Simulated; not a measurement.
# InSnBi4Te8: levels at named points, part 2 of 3

Aim: the gap, band edges and levels at named points of InSnBi4Te8.

DFT PBEsol, scalar-relativistic, plane waves, PAW. Earlier steps stand in the parts before.

**3. The relaxation**

Contents of input.yaml:

```yaml
crystal:
  lattice:
    - [-4.44365039, 7.69662825, 0.0]
    - [-8.88730079, 0.0, 0.0]
    - [-2.2218252, 1.28277138, 14.47021551]
  atoms:
    - { symbol: In, position: [0.0, 0.5, 0.0] }
    - { symbol: In, position: [0.5, 0.5, 0.0] }
    - { symbol: Sn, position: [0.0, 0.0, 0.0] }
    - { symbol: Sn, position: [0.5, 0.0, 0.0] }
    - { symbol: Bi, position: [0.71183216, 0.21183216, 0.72900701] }
    - { symbol: Bi, position: [0.21183216, 0.21183216, 0.72900701] }
    - { symbol: Bi, position: [0.71183216, 0.71183216, 0.72900701] }
    - { symbol: Bi, position: [0.21183216, 0.71183216, 0.72900701] }
    - { symbol: Bi, position: [0.78816784, 0.28816784, 0.27099299] }
    - { symbol: Bi, position: [0.28816784, 0.28816784, 0.27099299] }
    - { symbol: Bi, position: [0.78816784, 0.78816784, 0.27099299] }
    - { symbol: Bi, position: [0.28816784, 0.78816784, 0.27099299] }
    - { symbol: Te, position: [0.56469226, 0.06469227, 0.61184641] }
    - { symbol: Te, position: [0.06469227, 0.06469227, 0.61184641] }
    - { symbol: Te, position: [0.56469226, 0.56469226, 0.61184641] }
    - { symbol: Te, position: [0.06469227, 0.56469226, 0.61184641] }
    - { symbol: Te, position: [0.64522851, 0.14522851, 0.12862894] }
    - { symbol: Te, position: [0.14522851, 0.14522851, 0.12862894] }
    - { symbol: Te, position: [0.64522851, 0.64522851, 0.12862894] }
    - { symbol: Te, position: [0.14522851, 0.64522851, 0.12862894] }
    - { symbol: Te, position: [0.85477149, 0.35477149, 0.87137106] }
    - { symbol: Te, position: [0.35477149, 0.35477149, 0.87137106] }
    - { symbol: Te, position: [0.85477149, 0.85477149, 0.87137106] }
    - { symbol: Te, position: [0.35477149, 0.85477149, 0.87137106] }
    - { symbol: Te, position: [0.93530774, 0.43530774, 0.38815359] }
    - { symbol: Te, position: [0.43530774, 0.43530774, 0.38815359] }
    - { symbol: Te, position: [0.93530774, 0.93530774, 0.38815359] }
    - { symbol: Te, position: [0.43530774, 0.93530774, 0.38815359] }
basis:
  ecutwfc: 420
kpoints:
  mp_grid: { grid: [6, 6, 4] }
hamiltonian:
  xc: pbesol
scf:
  occupations: { method: gaussian, width: 0.1 }
output:
  forces: true
  stress: true
  eigenvalues: true
relax:
  adjacent_minimum: "off"
  f_tol: 0.005
  max_steps: 80
  cell: { stress_tol: 0.05 }
```

Launch:

```console
> dft run input.yaml --threads 8 --pin off --max-ram 22528MiB --backend cpu --events-out ev --progress --plain --runs-dir out
```

Standard output:

```text
Warning: RAYON_NUM_THREADS=8 ignored (pool sized by the plan → 8); use --threads N
Engine: dft, aarch64-unknown-linux-gnu
Pseudopotentials: kind: paw
Pseudopotential: In, paw, valence charge 13, recommended cutoff 420 eV (normal), In.paw
Pseudopotential: Sn, paw, valence charge 14, recommended cutoff 420 eV (normal), Sn.paw
Pseudopotential: Bi, paw, valence charge 15, recommended cutoff 420 eV (normal), Bi.paw
Pseudopotential: Te, paw, valence charge 16, recommended cutoff 420 eV (normal), Te.paw
Functional definition: PBEsol
  exchange = pbesol_x
  correlation = pbesol_c
Crystal: 28 atoms, lattice volume = 989.795 Å³
Basis set: ecut = 420 eV, 19341 PW (Γ), exchange–correlation on 120×120×200 points (8 copies of the dense FFT grid, shifted against one another)
Bands: 258, of which v1, the nominal top of the filled ones, is band 215 counted from 1 (214 counted from 0)
Symmetry: 4 space group operations
Space group: C2/m (ITA 12), of the structure as read, at distance tolerance 1.0e-4 Å
k-points: 76 of 144
Non-local potential: In, projectors of the file, l = 0: 2, l = 1: 2, l = 2: 2, l = 3: 2
Non-local potential: Sn, projectors of the file, l = 0: 2, l = 1: 2, l = 2: 2, l = 3: 2
Non-local potential: Bi, projectors of the file, l = 0: 2, l = 1: 2, l = 2: 2, l = 3: 2
Non-local potential: Te, projectors of the file, l = 0: 2, l = 1: 2, l = 2: 2, l = 3: 2
PAW form: soft (Blöchl's): semilocal exchange-correlation on the pseudo side does not see the compensation charge
PAW frozen core: In, regenerated for the run's functional, and the local potential with it (the file was generated under x = pbe(κ = 0.804, μ = 0.2195149727645171), c = pbe(β = 0.06672455060314922))
PAW frozen core: Sn, regenerated for the run's functional, and the local potential with it (the file was generated under x = pbe(κ = 0.804, μ = 0.2195149727645171), c = pbe(β = 0.06672455060314922))
PAW frozen core: Bi, regenerated for the run's functional, and the local potential with it (the file was generated under x = pbe(κ = 0.804, μ = 0.2195149727645171), c = pbe(β = 0.06672455060314922))
PAW frozen core: Te, regenerated for the run's functional, and the local potential with it (the file was generated under x = pbe(κ = 0.804, μ = 0.2195149727645171), c = pbe(β = 0.06672455060314922))
PAW one-centre angular grid: In, 590 points (default); XC on 64 Gauss nodes
PAW one-centre angular grid: Sn, 590 points (default); XC on 64 Gauss nodes
PAW one-centre angular grid: Bi, 590 points (default); XC on 64 Gauss nodes
PAW one-centre angular grid: Te, 590 points (default); XC on 64 Gauss nodes
Initial density: superposition of atomic densities (neutral atoms: chi_scale 0, normalization atom), corrected by the library's trained network
Initial wavefunctions: pseudopotential atomic-orbital guess
Functional: x = pbesol(κ = 0.804, μ = 0.12345679012345678), c = pbesol(β = 0.046)
SCF iter   1: F=—  HF=-231316.548001 eV  |F-HF|=—  |Δ(HF+E_count)|=         —  Δρ=2.61e-3  dr2=2.92e-1  ethr=1.77e-3  ⟨swp⟩=6.0  Hψ=76084  notcnv=0  defer=617
preconditioner: auto → LDOS  [metal: Δε(μ)=0.003 eV  Ē_g=9.150 eV  σ=0.100 eV  W_gap=0.02  n_scr=224 (ndim 8)  ℏωp=15.4 eV  f_vac=0.037  D(μ)=12.25/eV (n_scr^D=56)  β→1.0]
SCF iter   2: F=—  HF=-231316.493199 eV  |F-HF|=—  |Δ(HF+E_count)|=   5.48e-2  Δρ=1.27e-3  dr2=2.49e-2  ethr=6.80e-5  ⟨swp⟩=2.0  Hψ=29050  notcnv=0  defer=838
SCF iter   3: F=—  HF=-231316.486563 eV  |F-HF|=—  |Δ(HF+E_count)|=   6.64e-3  Δρ=4.69e-4  dr2=8.34e-3  ethr=5.78e-6  ⟨swp⟩=2.0  Hψ=30299  notcnv=0  defer=838
SCF iter   4: F=—  HF=-231316.485099 eV  |F-HF|=—  |Δ(HF+E_count)|=   1.46e-3  Δρ=1.73e-4  dr2=1.30e-3  ethr=1.94e-6  ⟨swp⟩=2.0  Hψ=29362  notcnv=0  defer=838
SCF iter   5: F=—  HF=-231316.484860 eV  |F-HF|=—  |Δ(HF+E_count)|=   2.39e-4  Δρ=5.40e-5  dr2=9.83e-5  ethr=3.02e-7  ⟨swp⟩=2.0  Hψ=23434  notcnv=0  defer=838
SCF iter   6: F=—  HF=-231316.484751 eV  |F-HF|=—  |Δ(HF+E_count)|=   1.09e-4  Δρ=2.28e-5  dr2=1.54e-5  ethr=2.29e-8  ⟨swp⟩=1.6  Hψ=19908  notcnv=0  defer=792
SCF iter   7: F=—  HF=-231316.484749 eV  |F-HF|=—  |Δ(HF+E_count)|=   1.81e-6  Δρ=1.28e-5  dr2=4.61e-6  ethr=3.58e-9  ⟨swp⟩=2.1  Hψ=32131  notcnv=0  defer=785
SCF iter   8: F=—  HF=-231316.484748 eV  |F-HF|=—  |Δ(HF+E_count)|=   7.69e-7  Δρ=7.86e-6  dr2=1.60e-6  ethr=1.07e-9  ⟨swp⟩=2.1  Hψ=32082  notcnv=0  defer=779
SCF iter   9: F=—  HF=-231316.484748 eV  |F-HF|=—  |Δ(HF+E_count)|=   3.07e-7  Δρ=2.99e-6  dr2=2.61e-7  ethr=3.73e-10  ⟨swp⟩=2.0  Hψ=20836  notcnv=0  defer=777
SCF iter  10: F=-231316.484748 eV  HF=-231316.484748 eV  |F-HF|=4.77e-8  |Δ(HF+E_count)|=   6.18e-8  Δρ=1.28e-6  dr2=5.69e-8  ethr=2.33e-11  ⟨swp⟩=13.3  Hψ=110920  notcnv=0
SCF 1 converged in 10 iterations: F = -231316.484748 eV  dr2 = 5.69e-8
relax step   1: F+E_penalty+E_count = -231316.48474778 eV  Δ(F+E_penalty+E_count) = +0.000e0 eV  max|allowed force component| = 7.791e-2 eV/Å  Δτ_max = 0.0000 Å  P = -1.894 GPa  Ω = 989.795 Å³  (10 SCF iters, dr2 threshold 1.00e-7 eV, accepted)
[... from here on, the SCF cycles and remarks between the steps are left out ...]
relax step   2: F+E_penalty+E_count = -231316.89017075 eV  Δ(F+E_penalty+E_count) = -4.054e-1 eV  max|allowed force component| = 1.695e-1 eV/Å  Δτ_max = 0.1933 Å  P = +1.316 GPa  Ω = 894.545 Å³  energy of the carried Pulay correction = +1.648e-2 eV  (8 SCF iters, dr2 threshold 2.80e-6 eV, accepted)
relax step   3: F+E_penalty+E_count = -231317.02350673 eV  Δ(F+E_penalty+E_count) = -1.333e-1 eV  max|allowed force component| = 6.023e-2 eV/Å  Δτ_max = 0.0487 Å  P = +0.114 GPa  Ω = 912.348 Å³  energy of the carried Pulay correction = +1.323e-2 eV  (7 SCF iters, dr2 threshold 2.80e-6 eV, accepted)
relax step   4: F+E_penalty+E_count = -231317.03928891 eV  Δ(F+E_penalty+E_count) = -1.578e-2 eV  max|allowed force component| = 4.452e-2 eV/Å  Δτ_max = 0.0697 Å  P = +0.132 GPa  Ω = 905.754 Å³  energy of the carried Pulay correction = +1.443e-2 eV  (8 SCF iters, dr2 threshold 2.27e-7 eV, accepted)
relax step   5: F+E_penalty+E_count = -231317.04414349 eV  Δ(F+E_penalty+E_count) = -4.855e-3 eV  max|allowed force component| = 1.945e-2 eV/Å  Δτ_max = 0.0258 Å  P = -0.014 GPa  Ω = 910.325 Å³  energy of the carried Pulay correction = +1.360e-2 eV  (8 SCF iters, dr2 threshold 1.24e-7 eV, accepted)
relax step   6: F+E_penalty+E_count = -231317.04416383 eV  Δ(F+E_penalty+E_count) = -2.033e-5 eV  max|allowed force component| = 1.363e-2 eV/Å  Δτ_max = 0.0044 Å  P = +0.017 GPa  Ω = 910.400 Å³  energy of the carried Pulay correction = +1.358e-2 eV  (7 SCF iters, dr2 threshold 2.36e-8 eV, accepted)
relax step   7: F+E_penalty+E_count = -231317.04440146 eV  Δ(F+E_penalty+E_count) = -2.376e-4 eV  max|allowed force component| = 9.725e-4 eV/Å  Δτ_max = 0.0026 Å  P = +0.001 GPa  Ω = 910.315 Å³  energy of the carried Pulay correction = +1.360e-2 eV  (6 SCF iters, dr2 threshold 1.16e-8 eV, accepted)
relax step   8: F+E_penalty+E_count = -231317.03176377 eV  Δ(F+E_penalty+E_count) = +1.264e-2 eV  max|allowed force component| = 8.583e-4 eV/Å  Δτ_max = 0.0000 Å  P = -0.003 GPa  Ω = 910.315 Å³  stress off target by 8.43e-3 GPa  SCF on the basis re-selected at this cell (its energy is not comparable with the rows above)  (7 SCF iters)
basis re-selected at this cell: Δ(F+E_penalty+E_count) = +1.264e-2 eV, ΔP = -0.004 GPa vs the last step (what re-selecting the basis moved, of the pressure what is left beyond the Pulay correction that the steps carried, after the strain that the cell walked since its last selection, with what the two solves' SCF thresholds leave and, on support functions, any second-order correction that the steps lacked; it is no measure of the basis error at this ecutwfc). The dense FFT grid was sized anew with the basis: this SCF ran on 60×60×96 points, the steps before it on 60×60×100, so part of this shift can come from that change (see relax.cell in the input reference). This SCF's stress stands 8.43e-3 GPa from its target on what of the cell is left free (relax.cell.stress_tol is 5.00e-2 GPa) and its largest allowed force component is 8.58e-4 eV/Å (relax.f_tol is 5.00e-3 eV/Å): within both
SCF converged after 7 iterations
Free energy (F): -231317.031764 eV
Harris-Foulkes:  -231317.031764 eV  (|F-HF|=8.73e-11)
Internal energy: -231316.978983 eV  (E = F + TS)
E sigma→0 (E₀):  -231317.005374 eV
Entropy (-TS):   -0.052780 eV (-1.885 meV/atom)
Fermi energy:    9.438090 eV
--- Per-component energies (eV) ---
  E_band       = -5216.363955
  E_kinetic    = 6165.422158
  E_local      = -36288.914720  (includes V_loc(G=0)·N_el)
  E_nonlocal   = 253.336093
  E_hartree    = 18777.560173
  E_xc         = -4369.223669
  E_vxc        = -3221.365339  (∫ρ·V_xc dr)
  E_paw        = -173717.577684  (= ΣΔE_a)
  E_vpaw       = -9679.955773  (= ΣTr[D̂ρ^β])
  E_aug_tail   = -0.006702  (compensation charges beyond the density's cutoff)
  E_ewald      = -42145.331178
  E_core_change = 7.756545  (= ΣΔE_core)
  E_smearing   = -0.052780  (= −TS)
  E_closure    = 0.000000  (closes the sum)
  Σ components = -231317.031764   (vs F -231317.031764, Δ=0.00e0)
--- Forces (eV/Å), atoms counted from 1 ---
  atom   1  In     0.00000000     0.00000000     0.00000000
  atom   2  In     0.00000000    -0.00000000     0.00000000
  atom   3  Sn    -0.00000000     0.00000000     0.00000000
  atom   4  Sn     0.00000000    -0.00000000     0.00000000
  atom   5  Bi     0.00064522     0.00026623     0.00085827
  atom   6  Bi     0.00064522     0.00026623     0.00085827
  atom   7  Bi    -0.00033225    -0.00013694     0.00002088
  atom   8  Bi    -0.00033225    -0.00013694     0.00002088
  atom   9  Bi     0.00033225     0.00013694    -0.00002088
  atom  10  Bi     0.00033225     0.00013694    -0.00002088
  atom  11  Bi    -0.00064522    -0.00026623    -0.00085827
  atom  12  Bi    -0.00064522    -0.00026623    -0.00085827
  atom  13  Te     0.00013005     0.00014120    -0.00002876
  atom  14  Te     0.00013005     0.00014120    -0.00002876
  atom  15  Te    -0.00038187    -0.00025199    -0.00069802
  atom  16  Te    -0.00038187    -0.00025199    -0.00069802
  atom  17  Te     0.00040708     0.00025230     0.00073768
  atom  18  Te     0.00040708     0.00025230     0.00073768
  atom  19  Te     0.00011974     0.00006210    -0.00085762
  atom  20  Te     0.00011974     0.00006210    -0.00085762
  atom  21  Te    -0.00011974    -0.00006210     0.00085762
  atom  22  Te    -0.00011974    -0.00006210     0.00085762
  atom  23  Te    -0.00040708    -0.00025230    -0.00073768
  atom  24  Te    -0.00040708    -0.00025230    -0.00073768
  atom  25  Te     0.00038187     0.00025199     0.00069802
  atom  26  Te     0.00038187     0.00025199     0.00069802
  atom  27  Te    -0.00013005    -0.00014120     0.00002876
  atom  28  Te    -0.00013005    -0.00014120     0.00002876
  max |Σ_I F_I| component: 1.08e-19 eV/Å
--- Stress (GPa, compression-positive) ---
        0.000031       0.001157       0.000454
        0.001157      -0.001309       0.000116
        0.000454       0.000116      -0.008407
  P = ⅓ Tr σ = -0.0032 GPa (-0.032 kbar)
--- Band table (eV; the first three rows and the last of 76) ---
  k-point 0: bands = ["-27.3587", "-27.3558", "-27.3558", "-27.3557", "-27.3546", "-27.3546", "-27.3533", "-27.3514", "-27.3501", "-27.3498", "-27.3498", "-27.3497", "-27.3496", "-27.3485", "-27.3485", "-27.3485", "-27.3484", "-27.3458", "-27.3458", "-27.3454", "-27.3447", "-27.3446", "-27.3438", "-27.3438", "-27.3431", "-27.3430", "-27.3429", "-27.3427", "-27.3426", "-27.3424", "-27.3424", "-27.3421", "-27.3421", "-27.3420", "-27.3419", "-27.3414", "-27.3402", "-27.3394", "-27.3394", "-27.3393", "-27.2490", "-27.2488", "-27.2485", "-27.2484", "-27.2461", "-27.2460", "-27.2460", "-27.2459", "-27.2451", "-27.2449", "-27.2447", "-27.2447", "-27.2352", "-27.2351", "-27.2350", "-27.2348", "-27.2341", "-27.2339", "-27.2339", "-27.2339", "-27.2329", "-27.2327", "-27.2325", "-27.2325", "-27.2274", "-27.2274", "-27.2264", "-27.2264", "-27.2259", "-27.2259", "-27.2257", "-27.2256", "-27.2156", "-27.2155", "-27.2151", "-27.2151", "-27.2148", "-27.2148", "-27.2146", "-27.2145", "-13.7794", "-13.7794", "-13.7770", "-13.7769", "-13.7713", "-13.7713", "-13.7676", "-13.7676", "-13.7597", "-13.7596", "-13.7575", "-13.7575", "-13.7565", "-13.7565", "-13.7556", "-13.7555", "-13.7540", "-13.7540", "-13.7492", "-13.7492", "-13.7460", "-13.7459", "-13.7447", "-13.7447", "-13.7383", "-13.7383", "-13.7367", "-13.7367", "-13.7299", "-13.7299", "-13.7283", "-13.7283", "-13.7252", "-13.7251", "-13.7246", "-13.7246", "-13.7239", "-13.7239", "-13.7210", "-13.7210", "-12.0536", "-12.0519", "-12.0467", "-12.0442", "-12.0345", "-12.0321", "-12.0310", "-12.0308", "-12.0291", "-12.0263", "-5.0761", "-5.0541", "-5.0236", "-5.0023", "-4.9695", "-4.9646", "-4.9605", "-4.9578", "-4.9526", "-4.9441", "-3.9445", "-3.6610", "-2.5321", "-2.2746", "-2.2692", "-2.2438", "-2.2422", "-2.2420", "-2.2055", "-1.8116", "-1.7138", "-1.6938", "-1.6922", "-1.6888", "-1.6811", "-1.5475", "-0.9243", "-0.8989", "-0.8911", "-0.6465", "-0.6406", "-0.6312", "-0.1578", "0.9814", "2.1874", "2.5841", "3.5759", "4.0255", "4.0280", "4.1856", "4.3474", "4.5493", "5.2660", "5.2762", "5.5480", "5.7587", "5.7706", "5.9171", "5.9305", "5.9383", "5.9909", "6.0257", "6.0945", "6.1437", "6.1571", "6.2006", "6.4626", "6.7410", "6.7992", "6.9246", "6.9651", "7.0531", "7.4290", "7.4710", "7.5244", "7.5543", "7.5668", "7.5706", "7.6290", "7.6904", "7.8494", "7.8723", "7.8825", "7.8995", "8.0553", "8.0555", "8.1350", "8.1696", "8.2294", "8.2518", "8.3127", "8.6667", "8.7571", "9.1474", "9.1565", "9.2647", "9.9749", "10.1531", "10.2284", "10.2899", "10.4337", "10.4446", "10.4811", "10.5551", "10.5956", "10.8642", "10.9058", "10.9243", "11.2526", "11.2583", "11.2797", "11.2955", "11.3610", "11.4729", "11.5249", "11.7532", "12.0293", "12.1271", "12.1965", "12.3767", "12.3831", "12.3921", "12.4039", "12.5880", "12.6514", "12.6722", "13.0841", "13.4981", "13.5108", "13.6060", "14.0327", "14.2459", "14.2588", "14.2611", "14.2935", "14.4241", "14.5644", "14.6306"]
[... 3 lines left out ...]
--- Relaxed structure (7 steps of the walk, 7 accepted, 1 SCFs on fresh bases) ---
  F+E_penalty+E_count = -231317.03176377 eV   max|allowed force component| = 8.583e-4 eV/Å   (the final SCF, on the basis selected at the relaxed cell)
  cell:  # Å, volume = 910.3155 Å³
    - [-4.365029075897811, 7.562945782517618, 0.00048688737594142564]
    - [-8.773839185681716, -0.025276986016864483, 0.012701393707709886]
    - [-2.210491664194922, 1.2452537534777297, 13.698109697046437]
  atoms:
    - { symbol: In, position: [1.1072414686508214e-17, 0.5000000000000001, -5.421010862427522e-20] }
    - { symbol: In, position: [0.5000000000000001, 0.5000000000000001, -5.421010862427522e-20] }
    - { symbol: Sn, position: [1.1270466323443995e-17, -2.079694792655844e-17, -2.1407562939715602e-20] }
    - { symbol: Sn, position: [0.5, 4.3451519644724726e-17, -3.3881317890172014e-20] }
    - { symbol: Bi, position: [0.713172161493711, 0.2134605171753195, 0.7207138924769045] }
    - { symbol: Bi, position: [0.2131721614937109, 0.2134605171753197, 0.7207138924769048] }
    - { symbol: Bi, position: [0.7135744776263905, 0.7138141558822094, 0.718128772525182] }
    - { symbol: Bi, position: [0.21357447762639042, 0.7138141558822092, 0.718128772525182] }
    - { symbol: Bi, position: [0.7864255223736096, 0.2861858441177913, 0.2818712274748182] }
    - { symbol: Bi, position: [0.2864255223736095, 0.28618584411779124, 0.28187122747481813] }
    - { symbol: Bi, position: [0.7868278385062892, 0.7865394828246801, 0.2792861075230956] }
    - { symbol: Bi, position: [0.28682783850628923, 0.78653948282468, 0.2792861075230956] }
    - { symbol: Te, position: [0.5677283808342198, 0.06783059932331424, 0.593700338263849] }
    - { symbol: Te, position: [0.0677283808342198, 0.06783059932331428, 0.593700338263849] }
    - { symbol: Te, position: [0.5678422084289062, 0.5679732916999559, 0.5928212628985807] }
    - { symbol: Te, position: [0.06784220842890623, 0.5679732916999558, 0.5928212628985807] }
    - { symbol: Te, position: [0.6438989722888344, 0.14566387648477763, 0.13301560364431955] }
    - { symbol: Te, position: [0.14389897228883441, 0.1456638764847773, 0.13301560364431952] }
    - { symbol: Te, position: [0.6457061522011236, 0.6429227123869776, 0.13122381191439103] }
    - { symbol: Te, position: [0.14570615220112365, 0.6429227123869778, 0.13122381191439103] }
    - { symbol: Te, position: [0.8542938477988763, 0.35707728761302227, 0.8687761880856092] }
    - { symbol: Te, position: [0.35429384779887635, 0.3570772876130225, 0.8687761880856092] }
    - { symbol: Te, position: [0.8561010277111656, 0.8543361235152235, 0.8669843963556806] }
    - { symbol: Te, position: [0.3561010277111657, 0.8543361235152231, 0.8669843963556807] }
    - { symbol: Te, position: [0.9321577915710938, 0.4320267083000443, 0.40717873710141955] }
    - { symbol: Te, position: [0.4321577915710938, 0.4320267083000442, 0.40717873710141955] }
    - { symbol: Te, position: [0.93227161916578, 0.932169400676686, 0.40629966173615123] }
    - { symbol: Te, position: [0.43227161916578033, 0.9321694006766857, 0.4062996617361512] }
```

It took 32 min on 8 threads of Arm Neoverse V2, shared host; peak memory 16 GiB.

Step by step:

| step | E - E(step 1) (eV/cell) | largest force component (eV/Å) | pressure (GPa) | volume (Å³) |
| --- | --- | --- | --- | --- |
| 1 | 0.0000 | 0.0779 | -1.89 | 989.80 |
| 2 | -0.4054 | 0.1695 | 1.32 | 894.54 |
| 3 | -0.5388 | 0.0602 | 0.11 | 912.35 |
| 4 | -0.5545 | 0.0445 | 0.13 | 905.75 |
| 5 | -0.5594 | 0.0194 | -0.01 | 910.33 |
| 6 | -0.5594 | 0.0136 | 0.02 | 910.40 |
| 7 | -0.5597 | 0.0010 | 0.00 | 910.32 |
| 8 | -0.5470 | 0.0009 | 0.00 | 910.32 |

Step 1 is the start. Step 8 repeats the geometry before it on a plane-wave basis chosen anew for that cell, so its energy need not be comparable with the rows above.

|  | before | after | change |
| --- | --- | --- | --- |
| a (Å) | 8.887 | 8.732 | -1.7 % |
| b (Å) | 8.887 | 8.774 | -1.3 % |
| c (Å) | 14.696 | 13.931 | -5.2 % |
| α (°) | 81.30 | 80.80 | -0.6 % |
| β (°) | 81.30 | 80.98 | -0.4 % |
| γ (°) | 60.00 | 60.17 | +0.3 % |
| volume (Å³/atom) | 35.35 | 32.51 | -8.0 % |
| shortest distance (Å) | 3.075 | 3.051 | -0.8 % |
| space group (0.01 Å) | C2/m | C2/m | same |

[end of part 2 of 3]
